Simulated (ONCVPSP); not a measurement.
# Cm: generating and testing an ONCV potential

Aim: build the potential from the settings below, then test how well it stands in for the atom: other configurations, scattering, ghost states and the plane-wave cutoff that it needs.

The numbers are computed with ONCVPSP 4.0.1 (PBEsol, scalar-relativistic, spin-unpolarised reference atom).

### Step 1. The atom and the settings

Typed settings, in words:

* element: curium (Cm, Z = 96)
* type: optimised norm-conserving Vanderbilt (ONCV)
* frozen core: [Xe] 4f14 5d10
* valence charge: 18
* reference configuration: 5f7 6s2 6p6 6d1 7s2
* partial waves: 6s+7s: rc 2.20 bohr, ncon 3, nbas 6, qcut 6.7 1/bohr, 2 projectors; 6p: rc 2.40 bohr, ncon 4, nbas 7, qcut 6.1 1/bohr, 2 projectors, debl 2.2 Ha; 6d: rc 3.25 bohr, ncon 4, nbas 8, qcut 5.6 1/bohr, 2 projectors, debl 2.3 Ha; 5f: rc 1.20 bohr, ncon 3, nbas 7, qcut 9.3 1/bohr, local
* local potential: the f channel
* core correction: Teter function, fcfact 4.75, rcfact 1.65

The outer shells as boxes (Hund's rule for the drawing; the calculation is spin-unpolarised):

```
[Xe] core
4f [↑↓][↑↓][↑↓][↑↓][↑↓][↑↓][↑↓]
5d [↑↓][↑↓][↑↓][↑↓][↑↓]
5f [↑ ][↑ ][↑ ][↑ ][↑ ][↑ ][↑ ]
6s [↑↓]
6p [↑↓][↑↓][↑↓]
6d [↑ ][  ][  ][  ][  ]
7s [↑↓]
```

An earlier all-electron run gives the scale for the radii.

All-electron outer shells of the reference configuration (PBEsol, scalar-relativistic, ld1.x):

| shell | level (eV) | outermost node (bohr) | outermost maximum (bohr) |
| --- | --- | --- | --- |
| 5d | -120.98 | 0.40 | 0.73 |
| 6s | -56.11 | 0.72 | 1.23 |
| 6p | -25.98 | 0.82 | 1.49 |
| 5f | -6.81 | 0.40 | 0.91 |
| 7s | -4.56 | 1.60 | 3.23 |
| 6d | -2.03 | 0.98 | 2.25 |
| 7p | -1.08 | 2.06 | 4.76 |

### Step 2. The generation run

The input, Cm.dat:

```
# ATOM AND REFERENCE CONFIGURATION
# atsym  z   nc   nv     iexc    psfile
  Cm 96.00   13    5  -116133      upf
#
#   n    l    f
    1    0    2.00
    2    0    2.00
    2    1    6.00
    3    0    2.00
    3    1    6.00
    3    2   10.00
    4    0    2.00
    4    1    6.00
    4    2   10.00
    4    3   14.00
    5    0    2.00
    5    1    6.00
    5    2   10.00
    5    3    7.00
    6    0    2.00
    6    1    6.00
    6    2    1.00
    7    0    2.00
#
# PSEUDOPOTENTIAL AND OPTIMIZATION
# lmax
    3
#
#   l,   rc,      ep,       ncon, nbas, qcut
    0    2.20    0.00    3    6    6.70
    1    2.40    0.00    4    7    6.10
    2    3.25    0.00    4    8    5.60
    3    1.20    0.00    3    7    9.30
#
# LOCAL POTENTIAL
# lloc, lpopt,  rc(5),   dvloc0
    3    5    1.20    0.00
#
# VANDERBILT-KLEINMAN-BYLANDER PROJECTORs
# l, nproj, debl
    0    2    2.10
    1    2    2.20
    2    2    2.30
    3    0    2.60
#
# MODEL CORE CHARGE
# icmod, fcfact, rcfact
    3    4.75    1.65
#
# LOG DERIVATIVE ANALYSIS
# epsh1, epsh2, depsh
   -4.00    5.00    0.02
#
# OUTPUT GRID
# rlmax, drl
    6.00    0.01
#
# TEST CONFIGURATIONS
# ncnf
    4
# nvcnf
#   n    l    f
    5
    5    3    7.00
    6    0    2.00
    6    1    6.00
    6    2    1.00
    7    0    1.00
#
    5
    5    3    7.00
    6    0    2.00
    6    1    6.00
    6    2    1.00
    7    0    0.00
#
    5
    5    3    7.00
    6    0    2.00
    6    1    6.00
    6    2    0.00
    7    0    0.00
#
    5
    5    3    7.00
    6    0    1.00
    6    1    6.00
    6    2    1.00
    7    0    2.00
#
```

Started as:

```
$ oncvpsp.x < Cm.dat > Cm.out
```

Output in Cm.out (without the consistency checks and plot data):

```text
ONCVPSP  (Optimized Norm-Conservinng Vanderbilt PSeudopotential)
scalar-relativistic version 4.0.1

#   n    l    f        energy (Ha)
    1    0    2.00    -4.7386389E+03
    2    0    2.00    -9.0082468E+02
    2    1    6.00    -7.3578305E+02
    3    0    2.00    -2.3064312E+02
    3    1    6.00    -1.8533992E+02
    3    2   10.00    -1.4882476E+02
    4    0    2.00    -6.0319173E+01
    4    1    6.00    -4.5560951E+01
    4    2   10.00    -3.1678579E+01
    4    3   14.00    -1.7284994E+01
    5    0    2.00    -1.3755407E+01
    5    1    6.00    -9.0914465E+00
    5    2   10.00    -4.4458757E+00
    5    3    7.00    -2.5019094E-01
    6    0    2.00    -2.0620076E+00
    6    1    6.00    -9.5460792E-01
    6    2    1.00    -7.4672933E-02
    7    0    2.00    -1.6750580E-01

Reference configufation results
  iterations    30
  all-electron total energy (Ha)   -3.12182394D+04

Begin loop to  construct optimized pseudo wave functions
and semi-local pseudopoentials for all angular momenta

Calculating optimized projector #   1

 for l=   0

    Fraction of norm inside rc  0.962925
    Optimizing pswf for qcut=   6.70 a_B^-1,  ecut=  22.43 Ha
    Residual kinetic energy error=  1.90D-07 Ha

    Energy error per electron        Cutoff
         Ha          eV             Ha
         0.01000     0.27211       10.19
         0.00100     0.02721       13.19
         0.00010     0.00272       15.67
         0.00001     0.00027       17.75

Calculating optimized projector #   2

 for l=   0

    Fraction of norm inside rc  0.076286
    Optimizing pswf for qcut=   6.70 a_B^-1,  ecut=  22.43 Ha
    Residual kinetic energy error=  2.65D-08 Ha

    Energy error per electron        Cutoff
         Ha          eV             Ha
         0.01000     0.27211        8.12
         0.00100     0.02721       12.21
         0.00010     0.00272       15.27
         0.00001     0.00027       17.78

   Wellstate for l =  1  n =  8
     eigenvalue =   1.2454
     asymptotic potential =   1.7454
     half-point radius =  4.5691

Calculating optimized projector #   1

 for l=   1

    Fraction of norm inside rc  0.891862
    Optimizing pswf for qcut=   6.11 a_B^-1,  ecut=  18.65 Ha
    Residual kinetic energy error=  2.12D-07 Ha

    Energy error per electron        Cutoff
         Ha          eV             Ha
         0.01000     0.27211        4.40
         0.00100     0.02721       10.77
         0.00010     0.00272       13.54
         0.00001     0.00027       15.70

Calculating optimized projector #   2

 for l=   1

    Fraction of norm inside rc  0.149924
    Optimizing pswf for qcut=   6.11 a_B^-1,  ecut=  18.65 Ha
    Residual kinetic energy error=  3.16D-06 Ha

    Energy error per electron        Cutoff
         Ha          eV             Ha
         0.01000     0.27211        5.58
         0.00100     0.02721       12.53
         0.00010     0.00272       15.43
         0.00001     0.00027       17.52

   Wellstate for l =  2  n =  9
     eigenvalue =   2.2253
     asymptotic potential =   2.7253
     half-point radius =  5.6171

Calculating optimized projector #   1

 for l=   2

    Fraction of norm inside rc  0.606873
    Optimizing pswf for qcut=   5.59 a_B^-1,  ecut=  15.65 Ha
    Residual kinetic energy error=  1.39D-09 Ha

    Energy error per electron        Cutoff
         Ha          eV             Ha
         0.01000     0.27211        4.24
         0.00100     0.02721        6.17
         0.00010     0.00272        7.92
         0.00001     0.00027        9.51

Calculating optimized projector #   2

 for l=   2

    Fraction of norm inside rc  0.225062
    Optimizing pswf for qcut=   5.59 a_B^-1,  ecut=  15.65 Ha
    Residual kinetic energy error=  2.08D-08 Ha

    Energy error per electron        Cutoff
         Ha          eV             Ha
         0.01000     0.27211        5.68
         0.00100     0.02721        7.53
         0.00010     0.00272        9.50
         0.00001     0.00027       12.45

Calculating optimized projector #   1

 for l=   3

    Fraction of norm inside rc  0.572533
    Optimizing pswf for qcut=   9.30 a_B^-1,  ecut=  43.29 Ha
    Residual kinetic energy error=  7.54D-03 Ha

    Energy error per electron        Cutoff
         Ha          eV             Ha
         0.01000     0.27211       42.40
         0.00100     0.02721      136.86
         0.00010     0.00272      225.91

Construct Vanderbilt / Kleinmman-Bylander projectors

B matrix Hermiticity error, ll=   0
   1   2    2.1171E-04

  Orthonormal projector coefficients  1.4962E+01  1.4080E+00

B matrix Hermiticity error, ll=   1
   1   2   -2.5418E-04

  Orthonormal projector coefficients  1.2593E+01  1.0503E+00

B matrix Hermiticity error, ll=   2
   1   2    9.8498E-05

  Orthonormal projector coefficients  8.1206E+00  4.4478E-01

Model core correction analysis
  based on d2Exc/dn_idn_j

d2excae - all-electron derivatives

   -1.544534D-02   -1.515176D-02   -1.143398D-02   -3.949811D-03
   -1.999641D-03
   -1.515158D-02   -2.150663D-02   -1.718448D-02   -4.415216D-03
   -1.361337D-03
   -1.143378D-02   -1.718444D-02   -1.924202D-02   -8.980477D-03
   -3.326067D-03
   -3.949642D-03   -4.415182D-03   -8.980350D-03   -1.641645D-02
   -1.722133D-02
   -1.999370D-03   -1.361264D-03   -3.325633D-03   -1.721691D-02
   -2.357414D-02

d2excps - pseudofunction derivatives with no core correction

   -2.968174D-02   -2.478106D-02   -1.654103D-02   -4.708310D-03
   -2.804095D-03
   -2.478122D-02   -2.535972D-02   -1.926182D-02   -5.168042D-03
   -1.729808D-03
   -1.654111D-02   -1.926183D-02   -1.982389D-02   -9.226720D-03
   -3.545333D-03
   -4.708177D-03   -5.168043D-03   -9.226594D-03   -1.634474D-02
   -1.724693D-02
   -2.803875D-03   -1.729710D-03   -3.544898D-03   -1.724251D-02
   -2.360582D-02

rms 2nd derivative error    4.327520E-03

rmatch, rhocmatch    1.0389   10.7636

Teter function model core charge with specified parameters

d2excps - pseudofunction derivatives with core correction

   -1.580894D-02   -1.389429D-02   -1.047217D-02   -3.783606D-03
   -2.055226D-03
   -1.389428D-02   -1.478772D-02   -1.252751D-02   -3.971923D-03
   -1.173360D-03
   -1.047210D-02   -1.252744D-02   -1.463627D-02   -8.084862D-03
   -3.317916D-03
   -3.783462D-03   -3.971863D-03   -8.084706D-03   -1.601265D-02
   -1.721423D-02
   -2.054963D-03   -1.173286D-03   -3.317514D-03   -1.720976D-02
   -2.353576D-02

rms 2nd derivative error    2.164903E-03

Pseudoatom total energy  -97.320383

Diagnostic tests using Vanderbilt-Kleinman-Bylander pseudopotentials
  1 or more projectors used as specified by nproj input data

   l    rcore       rmatch      e in        delta e   norm test  slope test

   0   2.2076235   2.2746517  -2.0620076   0.0000031   1.0002013   1.0001924
   0   2.2076235   2.2746517  -0.1675058   0.0000025   1.0000332   1.0000193

   1   2.4004725   2.4733561  -0.9546079  -0.0000013   1.0000724   1.0000749
   1   2.4004725   2.4733561   1.2453921   0.0000240   1.0000820   1.0000820

   2   3.2568200   3.3557041  -0.0746729  -0.0000000   1.0000155   1.0000170
   2   3.2568200   3.3557041   2.2253271   0.0000040   1.0001650   1.0001650

   3   1.2065045   1.2431366  -0.2501909  -0.0001508   0.9999441   0.9995988

 Testing for bound ghosts
   n   l    E NL Schr. Eq   E Basis Diag.   E Cutoff

       0                       -4.125610     26.52  WARNING - GHOST(-)
   1   0       -2.062005       -2.054628     26.52
   2   0       -0.167503       -0.145891     26.52

   2   1       -0.954609       -0.951886     38.85

   3   2       -0.074673       -0.073425     32.45

 Testing for highly-localized positive-energy ghosts
       l    <radius>/rc     E Basis Diag.   E Cutoff

       1        0.253882        0.571498     38.85  WARNING - GHOST(+)

       2        0.330297        3.107340     32.45  WARNING - GHOST(+)

Test configuration 0

   n   l     f        eae           eps        diff
   1   0  2.0000-4738.63887211
   2   0  2.0000 -900.82468388
   2   1  6.0000 -735.78305226
   3   0  2.0000 -230.64311830
   3   1  6.0000 -185.33992419
   3   2 10.0000 -148.82475548
   4   0  2.0000  -60.31917349
   4   1  6.0000  -45.56095075
   4   2 10.0000  -31.67857939
   4   3 14.0000  -17.28499420
   5   0  2.0000  -13.75540701
   5   1  6.0000   -9.09144653
   5   2 10.0000   -4.44587573
   5   3  7.0000   -0.25019094   -0.25034169   -1.51D-04
   6   0  2.0000   -2.06200765   -2.06200453    3.12D-06
   6   1  6.0000   -0.95460792   -0.95460920   -1.28D-06
   6   2  1.0000   -0.07467293   -0.07467296   -3.12D-08
   7   0  2.0000   -0.16750580   -0.16750327    2.53D-06

    Total energies and differences
      AE_ref= -3.12182394D+04  AE_tst= -3.12182394D+04  dif=  0.00D+00
      PS_ref= -9.73203833D+01  PS_tst= -9.73203833D+01  dif=  9.95D-14
      PSP excitation error= -9.95D-14

Test configuration 1

   n   l     f        eae           eps        diff
   1   0  2.0000-4738.87672024
   2   0  2.0000 -901.06152345
   2   1  6.0000 -736.01989973
   3   0  2.0000 -230.87962142
   3   1  6.0000 -185.57642766
   3   2 10.0000 -149.06123075
   4   0  2.0000  -60.55577193
   4   1  6.0000  -45.79755183
   4   2 10.0000  -31.91516258
   4   3 14.0000  -17.52154223
   5   0  2.0000  -13.99195052
   5   1  6.0000   -9.32802733
   5   2 10.0000   -4.68248798
   5   3  7.0000   -0.48667516   -0.48705200   -3.77D-04
   6   0  2.0000   -2.29928452   -2.29923265    5.19D-05
   6   1  6.0000   -1.19158165   -1.19125732    3.24D-04
   6   2  1.0000   -0.28912143   -0.28898087    1.41D-04
   7   0  1.0000   -0.36441904   -0.36449034   -7.13D-05

    Total energies and differences
      AE_ref= -3.12182394D+04  AE_tst= -3.12179756D+04  dif=  2.64D-01
      PS_ref= -9.73203833D+01  PS_tst= -9.70563848D+01  dif=  2.64D-01
      PSP excitation error= -1.86D-04

Test configuration 2

   n   l     f        eae           eps        diff
   1   0  2.0000-4739.15247856
   2   0  2.0000 -901.33580099
   2   1  6.0000 -736.29419007
   3   0  2.0000 -231.15318463
   3   1  6.0000 -185.84998750
   3   2 10.0000 -149.33477541
   4   0  2.0000  -60.82945318
   4   1  6.0000  -46.07123568
   4   2 10.0000  -32.18882011
   4   3 14.0000  -17.79512761
   5   0  2.0000  -14.26549232
   5   1  6.0000   -9.60163690
   5   2 10.0000   -4.95619547
   5   3  7.0000   -0.75972138   -0.76047989   -7.59D-04
   6   0  2.0000   -2.57384479   -2.57375464    9.02D-05
   6   1  6.0000   -1.46419433   -1.46350768    6.87D-04
   6   2  1.0000   -0.53293382   -0.53269648    2.37D-04

    Total energies and differences
      AE_ref= -3.12182394D+04  AE_tst= -3.12175049D+04  dif=  7.34D-01
      PS_ref= -9.73203833D+01  PS_tst= -9.65853177D+01  dif=  7.35D-01
      PSP excitation error= -6.09D-04

Test configuration 3

psatom: WARNING lschvkbb convergence error n,l,iter=   3   2   3
ea(ii),et,emin,emax -7.467296E-02 -8.214026E-02 -8.214026E-02 -8.214026E-02
run_config: WARNING for fully non-local PS atom, stg. 1
 WARNING no output for configuration 4

Test configuration 4

   n   l     f        eae           eps        diff
   1   0  2.0000-4739.09998866
   2   0  2.0000 -901.27424967
   2   1  6.0000 -736.23277169
   3   0  2.0000 -231.08543844
   3   1  6.0000 -185.78220118
   3   2 10.0000 -149.26709198
   4   0  2.0000  -60.76225603
   4   1  6.0000  -46.00403585
   4   2 10.0000  -32.12143959
   4   3 14.0000  -17.72712270
   5   0  2.0000  -14.19614892
   5   1  6.0000   -9.53212692
   5   2 10.0000   -4.88466004
   5   3  7.0000   -0.66514956   -0.67092994   -5.78D-03
   6   0  1.0000   -2.47003730   -2.47554972   -5.51D-03
   6   1  6.0000   -1.33310313   -1.33597992   -2.88D-03
   6   2  1.0000   -0.36731730   -0.36708248    2.35D-04
   7   0  2.0000   -0.41277724   -0.41276753    9.71D-06

    Total energies and differences
      AE_ref= -3.12182394D+04  AE_tst= -3.12159821D+04  dif=  2.26D+00
      PS_ref= -9.73203833D+01  PS_tst= -9.50581279D+01  dif=  2.26D+00
      PSP excitation error= -5.00D-03
```

Run time: 9.7 s. Hardware: 1 thread of Intel Xeon Platinum 8259CL at 2.50GHz, shared host.

Partial waves on a coarse radial grid (AE all-electron, PS pseudo):

| r (bohr) | 6d AE | 6d PS |
| --- | --- | --- |
| 0.163 | 0.0441 | 0.0015 |
| 0.325 | 0.1040 | 0.0112 |
| 0.488 | -0.1641 | 0.0355 |
| 0.650 | -0.2560 | 0.0773 |
| 0.813 | -0.1669 | 0.1363 |
| 0.975 | -0.0040 | 0.2078 |
| 1.138 | 0.1644 | 0.2862 |
| 1.300 | 0.3064 | 0.3636 |
| 1.463 | 0.4162 | 0.4345 |
| 1.625 | 0.4939 | 0.4933 |
| 1.788 | 0.5456 | 0.5383 |
| 1.950 | 0.5763 | 0.5685 |
| 2.113 | 0.5913 | 0.5854 |
| 2.275 | 0.5947 | 0.5909 |
| 2.438 | 0.5896 | 0.5876 |
| 2.600 | 0.5788 | 0.5779 |
| 2.763 | 0.5640 | 0.5637 |
| 2.925 | 0.5466 | 0.5465 |
| 3.088 | 0.5274 | 0.5273 |
| 3.250 | 0.5072 | 0.5072 |
| 3.413 | 0.4863 | 0.4863 |
| 3.575 | 0.4653 | 0.4653 |
| 3.738 | 0.4442 | 0.4442 |
| 3.900 | 0.4233 | 0.4233 |
| 4.063 | 0.4026 | 0.4026 |
| 4.225 | 0.3824 | 0.3824 |

Densities times 4π (e/bohr³); a dash where the program caps the true core:

```
r (bohr)  pseudo valence  true core  model core
   0.163          0.7147          –       49.68
   0.488           6.322          –       39.49
   0.813           14.39      42.19        24.7
   1.138           8.581      5.617       11.86
   1.463           4.616     0.6212       4.172
   1.788           2.215    0.06763      0.9782
   2.113          0.9997   0.007493      0.1212
   2.438           0.473  0.0008482    0.002701
   2.763          0.2524  9.803e-05   0.0009227
   3.088          0.1518  1.156e-05   0.0004961
   3.413         0.09918  1.417e-06   6.746e-07
   3.738         0.06757  1.965e-07    4.89e-05
   4.063         0.04676          0   1.248e-05
```

### Step 3. The configuration tests of the same run

1 test gave no usable energy difference (5f7 6s2 6p6 6d0 7s0).

The tests as a table, with energies relative to 5f7 6s2 6p6 6d1 7s2.

| valence configuration | charge | ΔE all-electron (eV) | error AE − PS (meV) |
| --- | --- | --- | --- |
| 5f7 6s2 6p6 6d1 7s1 | +1 | 7.179 | -5.1 |
| 5f7 6s2 6p6 6d1 7s0 | +2 | 19.986 | -17 |
| 5f7 6s1 6p6 6d1 7s2 | +1 | 61.423 | -136 |

### Step 4. Scattering by logarithmic derivatives

Taken from the files of the generation run. The phase is arctan(r·R′/R) of the radial function R, unwrapped, with energies in Ha. A pole is an energy at which the radial function vanishes at the test radius. The pseudo phase is shifted by a multiple of π to meet the all-electron one at the reference energy. Levels narrower than the energy grid can be missing from the poles. The last column is the largest difference on the grid between −0.5 and +0.5 Ha.

| channel | radius (bohr) | reference (Ha) | poles AE | poles PS | window around the reference with phases within 0.05 rad (Ha) | largest difference near zero (rad) |
| --- | --- | --- | --- | --- | --- | --- |
| s | 2.23 | -0.17 | -1.85, 3.72 | -1.85, 3.66 | the whole range | 0.000 |
| p | 2.43 | -0.95 | -0.61, 4.09 | -0.61, 0.58, 4.09 | below 0.5 | 0.002 |
| d | 3.30 | -0.07 | 0.23, 2.52 | 0.23, 2.52, 3.12 | below 3.0 | 0.000 |
| f | 1.22 | -0.25 | 2.40 | 2.73 | below 4.0 | 0.003 |

Phases (rad) along the scan:

| E (Ha) | f AE | f PS | d AE | d PS |
| --- | --- | --- | --- | --- |
| -3.98 | 1.062 | 1.088 | 1.449 | 1.449 |
| -3.50 | 0.986 | 1.016 | 1.440 | 1.440 |
| -3.02 | 0.878 | 0.913 | 1.428 | 1.428 |
| -2.54 | 0.710 | 0.753 | 1.412 | 1.412 |
| -2.06 | 0.439 | 0.487 | 1.390 | 1.390 |
| -1.58 | 0.017 | 0.057 | 1.357 | 1.357 |
| -1.10 | -0.482 | -0.465 | 1.295 | 1.295 |
| -0.62 | -0.872 | -0.870 | 1.121 | 1.121 |
| -0.14 | -1.118 | -1.118 | -0.755 | -0.755 |
| 0.34 | -1.273 | -1.270 | -1.647 | -1.647 |
| 0.82 | -1.377 | -1.369 | -2.093 | -2.098 |
| 1.30 | -1.452 | -1.440 | -4.185 | -4.191 |
| 1.78 | -1.510 | -1.493 | -4.566 | -4.566 |
| 2.26 | -1.558 | -1.536 | -4.673 | -4.673 |
| 2.74 | -1.599 | -1.571 | -4.742 | -4.745 |
| 3.22 | -1.637 | -1.602 | -4.822 | -7.926 |
| 3.70 | -1.674 | -1.630 | -5.023 | -8.088 |
| 4.18 | -1.711 | -1.656 | -7.071 | -9.489 |
| 4.66 | -1.750 | -1.681 | -7.671 | -10.760 |

### Step 5. Convergence and ghost test

From the same output: the cutoffs (Ha) at which the residual kinetic energy of the hardest occupied pseudo-wave falls to 1 and 0.1 mHa per electron are 137 Ha and 226 Ha.

The program's own ghost test: GHOST(-) flagged for s at -112.3 eV; GHOST(+) flagged for p at 15.6 eV, d at 84.6 eV.

Cutoff (Ha) at which the first wave of each channel reaches a given error (Ha per electron):

| error | s | p | d | f |
| --- | --- | --- | --- | --- |
| 1.0e-02 | 10.2 | 4.4 | 4.2 | 42.4 |
| 3.2e-03 | 11.8 | 8.6 | 5.2 | 62.8 |
| 1.0e-03 | 13.2 | 10.8 | 6.2 | 136.9 |
| 3.2e-04 | 14.5 | 12.4 | 7.0 | 159.9 |
| 1.0e-04 | 15.7 | 13.5 | 7.9 | 225.9 |

### Step 6. What came out

| quantity | value |
| --- | --- |
| cutoffs for 1 and 0.1 mHa per electron, occupied waves | 137 Ha and 226 Ha |
| bound ghosts | s at -112.26 eV |
| GHOST(+) flags | p at 16 eV, d at 85 eV |
| largest test error (AE − PS) | -136 meV, for 5f7 6s1 6p6 6d1 7s2 (1 test unsolved) |
| largest phase difference near zero energy, channels read | 0.003 rad |
| rms error of d²Exc/dn², without and with the model core | 4.33 and 2.16 mHa |

**Reading.** It has a bound ghost (s), a state that the atom doesn't have, and that rules the file out. By total energies transferability is fair for so large an energy: the largest error is 136 meV on 61.4 eV, for 5f7 6s1 6p6 6d1 7s2. That test lies far up in energy; among those under 40 eV, nearer to bonding, the largest error is 17 meV. Of the tests 1 gave no usable energy difference, which is a warning in itself. It counts as very hard, with 137 Ha needed at the looser tolerance. At the looser tolerance the 5f wave is the slowest; 6s needs 13 Ha. Near zero energy the phases of the channels with partial waves agree within 0.003 rad. The pseudo curves have a pole with no partner nearby in the atom's: p at 0.58 Ha. At positive energy that is a spurious or a displaced resonance. The program also flags highly localised states, GHOST(+) (p, d). These are tests on the free atom; a crystal test is still owed.
